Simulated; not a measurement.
C2H7AlS, SMILES CS[CH2][AlH2], an atomisation energy

With the program's Python interface.

At the Python prompt:
```pycon
>>> from collections import Counter
>>> import dft as az
>>> from ase import Atoms
>>> def energy_of(molecule, charge=0, unpaired=0):
...     calc = molecule.calculation().basis(gaussian="cc-pVTZ").functional("r2scan")
...     if charge:
...         calc = calc.charge(charge)
...     if unpaired:
...         calc = calc.spin("collinear", total=unpaired)
...     report = calc.run(threads=1, pin="off").report
...     if report["published_state_doubts"]:
...         print("  doubts:", report["published_state_doubts"])
...     return report["free_energy_ev"]
...
>>> atoms = Atoms(["C", "S", "C", "Al", "H", "H", "H", "H", "H", "H", "H"], positions=[
...     (-0.5595, 1.6663, -0.0032),
...     (1.0664, 1.0724, -0.3354),
...     (0.5126, -0.6071, -0.8157),
...     (0.4027, -1.7368, 0.8202),
...     (-0.5338, 2.7586, 0.3035),
...     (-1.1027, 1.1322, 0.7787),
...     (-1.1868, 1.6757, -0.9403),
...     (1.3773, -1.0484, -1.4348),
...     (-0.3928, -0.5725, -1.346),
...     (1.2388, -3.0459, 1.0366),
...     (-0.7567, -1.3516, 1.957),
... ])
>>> c2h7als = az.Crystal.molecule_from_ase(atoms)
>>> # Hund ground states
>>> unpaired = {"C": 2, "S": 2, "Al": 1, "H": 1}
>>> counts = Counter(site.symbol for site in c2h7als.cartesian_sites)
>>> atom_energy = {s: energy_of(az.Crystal.molecule().atom(s, (0, 0, 0)), 0, unpaired[s]) for s in counts}
>>> whole = energy_of(c2h7als, 0, 0)
>>> for s, e in atom_energy.items():
...     print(f"{s:2s} x{counts[s]}  {e:14.5f} eV")
...
C  x2     -1029.46360 eV
S  x1    -10832.56828 eV
Al x1     -6594.24678 eV
H  x7       -13.60373 eV
>>> print(f"C2H7AlS: {whole:.5f} eV")
C2H7AlS: -19618.27264 eV
>>> split = sum(counts[s] * e for s, e in atom_energy.items()) - whole
>>> print(f"atomisation energy (no zero-point term): {96.485332 * split:.1f} kJ/mol, {split / sum(counts.values()):.3f} eV an atom")
atomisation energy (no zero-point term): 3599.3 kJ/mol, 3.391 eV an atom
```

3599.3 kJ/mol from the electronic energies, without the zero-point term.

Total energies depend on the basis set; only differences at equal settings carry meaning. The geometry is a force-field or estimated start, not a minimum of this method, and the basis set is short of its limit. All parts are taken at fixed geometry, without zero-point energy. For Al to Cl the sets with a tight d function, cc-pV(X+d)Z, are usual. Run time: 19 s on 1 thread of Arm Neoverse V1, on a shared host, peak memory 0.37 GiB.
